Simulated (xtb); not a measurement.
# C4H9Al (SMILES [AlH2][CH2]C1CC1) at GFN1-xTB

What is the electronic atomisation energy of C4H9Al at GFN1-xTB? 

The results are computed with xtb 6.7.1.

4 further runs of the same task are left out: 4 set aside as unsound or not needed.

### 1 The molecule

The species is C4H9Al (14 atoms), meant as a singlet with charge 0. SMILES: `[AlH2][CH2]C1CC1`. Geometry: a GFN2-xTB relaxation, a rough one for these elements and not checked as a minimum. This is one conformer, not always the lowest.

Bond lengths: Al1–C2 2.007 Å, C2–C3 1.516 Å, C3–C4 1.497 Å, C3–C5 1.497 Å, C4–C5 1.497 Å, Al1–H6 1.550 Å, Al1–H7 1.552 Å, C2–H8 1.104 Å, C2–H9 1.104 Å, C3–H10 1.087 Å, C4–H11 1.087 Å, C4–H12 1.079 Å, C5–H13 1.087 Å, C5–H14 1.079 Å. Some angles: Al1–C2–C3 114.7°, C2–C3–C4 117.9°, C2–C3–C5 117.9°, C4–C3–C5 60.0°, C3–C4–C5 60.0°, C3–C5–C4 60.0°, Al1–C2–H8 110.0°, Al1–C2–H9 109.9°, C3–C2–H8 108.9°, C3–C2–H9 108.9°.

### 2 Energy and gradient at GFN1-xTB

File in.coord:

```
$coord angs
    -1.3557800     1.4861800    -0.1838200  Al
    -0.0729700     0.6568100     1.1174900  C
     0.7041500    -0.5270300     0.5756500  C
     0.0136800    -1.4312700    -0.3974000  C
     1.0918200    -0.5068200    -0.8700900  C
    -2.1923500     2.7067900     0.2786300  H
    -1.6466800     1.0683700    -1.6495800  H
    -0.6101600     0.3437800     2.0298200  H
     0.6413200     1.4177300     1.4782200  H
     1.4036400    -0.9892100     1.2672800  H
    -1.0099800    -1.1731900    -0.6563900  H
     0.2110300    -2.4920200    -0.3728600  H
     0.7828800     0.3642000    -1.4425700  H
     2.0394000    -0.9243200    -1.1743900  H
$end
```

Launch:

```sh
$ xtb in.coord --grad --gfn 1 > out.txt
```

The log of the run:

```text
* xtb version 6.7.1
[...]
          :  # basis functions                  44          :
[...]
          :  # electrons                        28          :
[...]
          :  Hamiltonian                  GFN1-xTB          :
[...]
          :  net charge                          0          :
          :  unpaired electrons                  0          :
[...]
   *** convergence criteria satisfied after 9 iterations ***
[...]
         ::                     SUMMARY                     ::
         :::::::::::::::::::::::::::::::::::::::::::::::::::::
         :: total energy             -14.543094731382 Eh    ::
         :: gradient norm              0.012275755007 Eh/a0 ::
         :: HOMO-LUMO gap              5.723017934416 eV    ::
         ::.................................................::
         :: SCC energy               -14.730645398886 Eh    ::
         :: -> electrostatic           0.006134345743 Eh    ::
         :: repulsion energy           0.192328936727 Eh    ::
         :: dispersion energy         -0.004778269223 Eh    ::
         :: halogen bond corr.         0.000000000000 Eh    ::
         :: add. restraining           0.000000000000 Eh    ::
         :: total charge              -0.000000000000 e     ::
         :::::::::::::::::::::::::::::::::::::::::::::::::::::
[...]
        14        2.0000           -0.4132746             -11.2458 (HOMO)
        15                         -0.2029575              -5.5228 (LUMO)
[...]
          | TOTAL ENERGY              -14.543094731382 Eh   |
          | GRADIENT NORM               0.012275755007 Eh/α |
          | HOMO-LUMO GAP               5.723017934416 eV   |
           -------------------------------------------------
[...]
```

Standard error:

```text
normal termination of xtb
```

Wall time 0.039 s (1 thread of Intel Xeon Platinum 8488C (Sapphire Rapids), shared host).

### 3 The Al atom: a single-point energy at GFN1-xTB

File input.xyz:

```xyz
1

Al     0.00000     0.00000     0.00000
```

Run the same way, it converges to -1.07760 Eh (log not shown).

### 4 The C atom: a single-point energy at GFN1-xTB

File .CHRG:

```
0
```

File .UHF:

```
2
```

File struc.xyz:

```xyz
1
C
C      0.00000000     0.00000000     0.00000000
```

Run the same way, it converges to -1.73932 Eh (log not shown).

### 5 The H atom: a single-point energy at GFN1-xTB

File input.inp:

```
$chrg 0
$spin 1
$end
```

File in.coord:

```
$coord angs
     0.0000000     0.0000000     0.0000000  H
$end
```

Run the same way, it converges to -0.40143 Eh (log not shown).

### 6 Results

At GFN1-xTB:

| quantity | value |
| --- | --- |
| molecule: total energy | -14.54309 Eh |
| molecule: dipole moment | 1.60 D |
| molecule: HOMO energy | -11.25 eV |
| molecule: LUMO energy | -5.52 eV |
| molecule: HOMO–LUMO gap | 5.72 eV |
| molecule: dispersion energy | -12.55 kJ/mol |
| molecule: largest force on an atom | 0.305 eV/Å |
| Al atom: total energy | -1.07760 Eh |
| Al atom: dipole moment | 0.00 D |
| Al atom: HOMO energy (partly filled) | -3.44 eV |
| Al atom: LUMO energy | -3.44 eV |
| C atom: total energy | -1.73932 Eh |
| C atom: dipole moment | 0.00 D |
| C atom: HOMO energy (partly filled) | -10.05 eV |
| C atom: LUMO energy | -10.05 eV |
| H atom: total energy | -0.40143 Eh |
| H atom: dipole moment | 0.00 D |
| H atom: HOMO energy (partly filled) | -10.92 eV |
| electronic atomisation energy | 78.786 eV |

**Reading.** The method runs without spin polarisation, so open shells lack the exchange term that lowers high spin: such energies come out too high. The largest force (molecule) is 0.30 eV/Å: the shape isn't a stationary point for this species at this level. Taking the molecule apart into free atoms costs 78.79 eV (7602 kJ/mol), before zero-point energy and without spin-orbit coupling. Tight-binding and semi-empirical models aren't fitted to free atoms, so this value can be far from the true one.
